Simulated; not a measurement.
# CoGe: magnetic order and moments

Aim, for CoGe: find which magnetic order is lowest.

Program: an electronic-structure code. Level of theory: DFT r2SCAN, scalar-relativistic, plane waves, PAW. These are calculated values, not measurements.

2 further runs of the same task are left out: 2 set aside as unsound or not needed.

### 1 The starting structure

The structure is cubic, space group F-43m (No. 216). The conventional cell has a = 5.212 Å, b = 5.212 Å, c = 5.212 Å, α = 90.00°, β = 90.00°, γ = 90.00°. Co (site symmetry -43m) is surrounded by 4 Ge at 2.26 Å. Around Ge (site symmetry -43m) lie 4 Co at 2.26 Å.

Structure file:

```xyz
2
Lattice="0.0000 2.6060 2.6060 2.6060 0.0000 2.6060 2.6060 2.6060 0.0000" Properties=species:S:1:pos:R:3 pbc="T T T"
Co    0.0000    0.0000    0.0000
Ge    1.3030    1.3030    1.3030
```

This cell was relaxed beforehand with the same method: volume 17.70 Å³/atom, gap on the mesh none (metal).

The structure is invented: a known structure type filled with these elements, not a reported compound.

### 2 Magnetic start: no spin polarisation

File input.yaml:

```yaml
crystal:
  lattice:
    - [0.0, 2.606037652, 2.606037652]
    - [2.606037652, 0.0, 2.606037652]
    - [2.606037652, 2.606037652, 0.0]
  atoms:
    - { symbol: Co, position: [0.0, 0.0, 0.0] }
    - { symbol: Ge, position: [0.25, 0.25, 0.25] }
basis:
  ecutwfc: 500
kpoints:
  mp_grid: { grid: [14, 14, 14] }
hamiltonian:
  xc: r2scan
scf:
  occupations: { method: gaussian, width: 0.1 }
  lower_state_search: "off"
output:
  forces: true
  stress: true
  eigenvalues: true
```

Command:

```sh
$ dft run input.yaml --threads 1 --pin off --max-ram 2560MiB --backend cpu --events-out ev --progress --plain --runs-dir out
```

Standard output (excerpt; [...] marks lines left out):

```text
Warning: RAYON_NUM_THREADS=1 ignored (pool sized by the plan → 1); use --threads N
[...]
Pseudopotentials: kind: paw
Pseudopotential: Co, paw, valence charge 17, recommended cutoff 500 eV (meta_gga), Co.paw
Pseudopotential: Ge, paw, valence charge 14, recommended cutoff 500 eV (meta_gga), Ge.paw
Functional definition: r2SCAN
[...]
Crystal: 2 atoms, lattice volume = 35.397 Å³
Basis set: ecut = 500 eV, 893 PW (Γ), exchange–correlation on 108×108×108 points (64 copies of the dense FFT grid, shifted against one another)
Bands: 20, of which v1, the nominal top of the filled ones, is band 16 counted from 1 (15 counted from 0)
Symmetry: 24 space group operations
Space group: F-43m (ITA 216), of the structure as read, at distance tolerance 3.3e-5 Å
k-points: 104 of 2744 (time reversal used)
[...]
SCF iter   1: F=-9433.084781 eV  HF=-9433.042608 eV  |F-HF|=4.22e-2  |Δ(HF+E_count)|=         —  Δρ=1.39e-2  dr2=4.00e-2  dr2_τ=3.69e-2  ethr=1.77e-3  ⟨swp⟩=6.1  Hψ=9353  notcnv=0
[...]
SCF iter   8: F=-9433.108654 eV  HF=-9433.108654 eV  |F-HF|=8.30e-9  |Δ(HF+E_count)|=   5.20e-9  Δρ=5.56e-6  dr2=9.26e-9  dr2_τ=1.13e-10  ethr=3.23e-10  ⟨swp⟩=7.1  Hψ=8832  notcnv=0
[...]
SCF converged after 8 iterations
Free energy (F): -9433.108654 eV
[...]
E sigma→0 (E₀):  -9433.106151 eV
Entropy (-TS):   -0.005006 eV (-2.503 meV/atom)
Fermi energy:    10.081089 eV
[...]
--- Forces (eV/Å), atoms counted from 1 ---
  atom   1  Co     0.00000000     0.00000000     0.00000000
  atom   2  Ge    -0.00000000     0.00000000    -0.00000000
[...]
--- Stress (GPa, compression-positive) ---
        0.001944      -0.000000       0.000000
       -0.000000       0.001944      -0.000000
        0.000000      -0.000000       0.001944
  P = ⅓ Tr σ = 0.0019 GPa (0.019 kbar)
--- Band table (eV; the first three rows and the last of 104) ---
  k-point 0: bands = ["-87.6632", "-49.5511", "-49.5511", "-49.5511", "-14.3479", "-14.3479", "-14.3479", "-14.3167", "-14.3167", "-0.8448", "7.7777", "7.7777", "7.7777", "9.0611", "9.0611", "16.4318", "16.4318", "16.4318", "18.4544", "19.0754"]
[...]
```

Run time: 17 s. Hardware: 1 thread of Arm Neoverse V1, shared host; peak memory 0.47 GiB.

Read-out: -4716.5531 eV/atom at zero smearing, pressure 0.00 GPa and no gap on the mesh.

### 3 Magnetic start: large parallel starting moments

input.yaml, as its differences from that of step 2:

```diff
@@ -6,3 +6,3 @@
   atoms:
-    - { symbol: Co, position: [0.0, 0.0, 0.0] }
+    - { symbol: Co, position: [0.0, 0.0, 0.0], spin: 3.5 }
     - { symbol: Ge, position: [0.25, 0.25, 0.25] }
@@ -21 +21,4 @@
   eigenvalues: true
+  populations: true
+magnetization:
+  spin_polarized: true
```

Command:

```sh
$ dft run input.yaml --threads 1 --pin off --max-ram 2560MiB --backend cpu --events-out ev --progress --plain --runs-dir out
```

Standard output (excerpt; [...] marks lines left out):

```text
Warning: RAYON_NUM_THREADS=1 ignored (pool sized by the plan → 1); use --threads N
[...]
[... 4 set-up lines as earlier in the session ...]
[...]
Crystal: 2 atoms, lattice volume = 35.397 Å³
Basis set: ecut = 500 eV, 893 PW (Γ), exchange–correlation on 108×108×108 points (64 copies of the dense FFT grid, shifted against one another)
Bands: 22, of which v1, the nominal top of the filled ones, is band 16 counted from 1 (15 counted from 0)
[... 2 set-up lines as earlier in the session ...]
Magnetic group: BNS 216.74 (UNI 1576), of the structure as read, at distance tolerance 3.3e-5 Å
k-points: 104 of 2744 (time reversal used)
[...]
Starting moments: Σ|m| = 3.5 μB on 1 of 2 sites
[...]
WARN: the starting moments were not kept: the SCF closed with an absolute magnetisation of 4.4e-5 μB, where they sum to 3.5 μB in size (1 site). That is at most 0.1 of that sum. Measured as dr2_m measures the in/out step, that magnetisation stands 2.4e-9 eV from none, at or under the [...]
SCF converged after 32 iterations
Magnetization: -0.0000 μB (15.5000 up, 15.5000 down)
Absolute magnetization: 0.0000 μB (∫|ρ↑−ρ↓|, with the PAW one-centre terms)
Spin contamination: 0.0000 ħ² per cell (⟨S²⟩ above its minimum at these occupations)
Per-site moments (μB) at R_I (Å): [(-2.9524877150951723e-5, 0.9309691090634347), (4.214914134065601e-6, 0.9309691090634347)]
Free energy (F): -9433.108654 eV
[...]
E sigma→0 (E₀):  -9433.106151 eV
Entropy (-TS):   -0.005006 eV (-2.503 meV/atom)
Fermi energy:    10.081059 eV
[...]
--- Forces (eV/Å), atoms counted from 1 ---
  atom   1  Co     0.00000000     0.00000000    -0.00000000
  atom   2  Ge    -0.00000000     0.00000000    -0.00000000
[...]
--- Stress (GPa, compression-positive) ---
        0.002123      -0.000000       0.000000
        0.000000       0.002123      -0.000000
        0.000000      -0.000000       0.002123
  P = ⅓ Tr σ = 0.0021 GPa (0.021 kbar)
--- Band table (eV; the first three rows and the last of 208) ---
[... band rows left out ...]
[...]
--- Löwdin populations: 2 sites ---
  site symbol       q [e]    m [muB]
     0     Co     16.6512    -0.0000
     1     Ge     14.2169     0.0000
  spilling = 0.004254 (of n_electrons = 31.000000)
```

Run time: 2.2 min. Hardware: 1 thread of Arm Neoverse V1, shared host; peak memory 0.55 GiB.

Read-out: -4716.5531 eV/atom at zero smearing, pressure 0.00 GPa and no gap on the mesh. The moments have vanished. The log warns that the starting moments were lost; that the state wasn't tested for a lower one.

### 4 Magnetic start: antiferromagnetic, doubled cell, propagation vector (0, 0, 1/2)

File input.yaml:

```yaml
crystal:
  lattice:
    - [0.0, 2.606037652, 2.606037652]
    - [2.606037652, 0.0, 2.606037652]
    - [5.2120753039, 5.2120753039, 0.0]
  atoms:
    - { symbol: Co, position: [1.0, 0.0, 1.0], spin: 2.0 }
    - { symbol: Ge, position: [0.25, 0.25, 0.125] }
    - { symbol: Co, position: [1.0, 0.0, 0.5], spin: -2.0 }
    - { symbol: Ge, position: [0.25, 0.25, 0.625] }
basis:
  ecutwfc: 500
kpoints:
  mp_grid: { grid: [14, 14, 7] }
hamiltonian:
  xc: r2scan
scf:
  occupations: { method: gaussian, width: 0.1 }
  lower_state_search: "off"
output:
  forces: true
  stress: true
  eigenvalues: true
  populations: true
magnetization:
  spin_polarized: true
```

Command:

```sh
$ dft run input.yaml --threads 1 --pin off --max-ram 2560MiB --backend cpu --events-out ev --progress --plain --runs-dir out
```

Standard output (excerpt; [...] marks lines left out):

```text
Warning: RAYON_NUM_THREADS=1 ignored (pool sized by the plan → 1); use --threads N
[...]
[... 4 set-up lines as earlier in the session ...]
[...]
Crystal: 4 atoms, lattice volume = 70.795 Å³
Basis set: ecut = 500 eV, 1779 PW (Γ), exchange–correlation on 108×108×216 points (64 copies of the dense FFT grid, shifted against one another)
Bands: 40, of which v1, the nominal top of the filled ones, is band 31 counted from 1 (30 counted from 0)
Symmetry: 6 space group operations
Space group: R3m (ITA 160), of the structure as read, at distance tolerance 4.1e-5 Å
Magnetic group: BNS 160.68 (UNI 1298), of the structure as read, at distance tolerance 4.1e-5 Å
k-points: 144 of 1372 (time reversal used)
[...]
Starting moments: Σ|m| = 4 μB on 2 of 4 sites
[...]
WARN: the starting moments were not kept: the SCF closed with an absolute magnetisation of 4.0e-5 μB, where they sum to 4 μB in size (2 sites). That is at most 0.1 of that sum. Measured as dr2_m measures the in/out step, that magnetisation stands 9.5e-10 eV from none, at or under the [...]
Per-site moments (μB) at R_I (Å): [(1.3086590900532587e-5, 0.9309691090455728), (-1.5580010303979135e-6, 0.9309691090455728), (-1.3086590900532587e-5, 0.9309691090455728), (1.5580010303979152e-6, 0.9309691090455728)]
Free energy (F): -18866.217308 eV
[...]
E sigma→0 (E₀):  -18866.212302 eV
Entropy (-TS):   -0.010011 eV (-2.503 meV/atom)
Fermi energy:    10.081062 eV
[...]
--- Forces (eV/Å), atoms counted from 1 ---
  atom   1  Co    -0.00000357    -0.00000357     0.00000357
  atom   2  Ge    -0.00000038    -0.00000038     0.00000038
  atom   3  Co    -0.00000357    -0.00000357     0.00000357
  atom   4  Ge    -0.00000038    -0.00000038     0.00000038
[...]
--- Stress (GPa, compression-positive) ---
        0.002123       0.000000      -0.000000
        0.000000       0.002123      -0.000000
       -0.000000      -0.000000       0.002123
  P = ⅓ Tr σ = 0.0021 GPa (0.021 kbar)
--- Band table (eV; the first three rows and the last of 288) ---
[...]
--- Löwdin populations: 4 sites ---
  site symbol       q [e]    m [muB]
     0     Co     16.6512     0.0000
     1     Ge     14.2169    -0.0000
     2     Co     16.6512    -0.0000
     3     Ge     14.2169     0.0000
  spilling = 0.004254 (of n_electrons = 62.000000)
```

Wall time 4.8 min (1 thread of Arm Neoverse V1, shared host); peak memory 0.87 GiB.

This run gives -4716.5531 eV/atom at zero smearing, pressure 0.00 GPa and no gap on the mesh. The moments have vanished. The log warns that the starting moments were lost; that the state wasn't tested for a lower one.

### 5 The magnetic starts in order of energy

All runs keep the base geometry. A propagation vector, in units of the reciprocal vectors, doubles the cell. Energies are extrapolated to zero smearing. Site moments are spin moments in atom-centred spheres that scale with the neighbour distance.

```
                                                          start                    ends  energy above the lowest (meV/atom)  site moments (μB)  gap on the mesh (eV)  pressure (GPa)  CPU time
                                                        no spin  non-magnetic (imposed)                                0.00               none                 metal             0.0      17 s
                                large parallel starting moments            non-magnetic                                0.00     none over 0.05                 metal             0.0   2.2 min
antiferromagnetic, doubled cell, propagation vector (0, 0, 1/2)            non-magnetic                                0.00     none over 0.05                 metal             0.0   4.8 min
```

### 6 Results

```
      quantity                                      value
magnetic state  non-magnetic from all starts in the table
```

**Reading.** All starts in the table end without moments: as far as tried, the cell is non-magnetic at this level. A spin-polarised run here lost its starting moments, which speaks against magnetism, though one start doesn't rule it out.
